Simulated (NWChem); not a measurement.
# sulfolane (C4H8O2S); SMILES C1CCS(=O)(C1)=O

```xyz
15

O      1.1809     0.4924     1.5188
S      0.0000     0.0000     0.7903
O     -1.1809    -0.4924     1.5188
C     -0.5280     1.2559    -0.4507
C      0.0496     0.7709    -1.7848
C     -0.0496    -0.7709    -1.7848
C      0.5280    -1.2559    -0.4507
H     -1.6212     1.2542    -0.4450
H     -0.1542     2.2253    -0.1154
H     -0.4899     1.2106    -2.6295
H      1.0997     1.0750    -1.8694
H      0.4899    -1.2106    -2.6295
H     -1.0997    -1.0750    -1.8694
H      0.1542    -2.2253    -0.1154
H      1.6212    -1.2542    -0.4450
```
Atoms are numbered in this order, from 1.

All runs: NWChem. Pople sets run with spherical d functions. Coordinates come from a B3LYP/6-31G* (spherical d) optimisation. Hybrids' shares of exact exchange are those that their runs print; pure functionals count as 0. The functionals differ in more than this share.

| row | share of exact exchange | orbital gap (eV) |
|---|---|---|
| PBE/6-31G* | 0.00 | 7.02 |
| revPBE/6-31G* | 0.00 | 7.07 |
| TPSSh/6-31G* | 0.10 | 8.25 |
| B3LYP/6-31G* | 0.20 | 8.93 |
| PW6B95/6-31G* | 0.28 | withheld |
| MPW1K/6-31G* | 0.43 | 11.24 |

Q: Fit a straight line of the last column on the one before it, predict the withheld value, and compare with the run.

A: 
1. Means of the 5 shown rows: x = 0.146, y = 8.502. Slope Σ(x − x̄)(y − ȳ)/Σ(x − x̄)² = 1.238/0.1283 = 9.646; intercept 7.094.
2. The shown rows scatter about the line by 0.101 (root mean square); the largest residual is +0.19, at TPSSh/6-31G*.
3. At x = 0.28 (PW6B95/6-31G*; inside the shown range) the line gives 9.79.
4. The run gives 9.59, -0.20 from the line, 2.0 times the scatter.
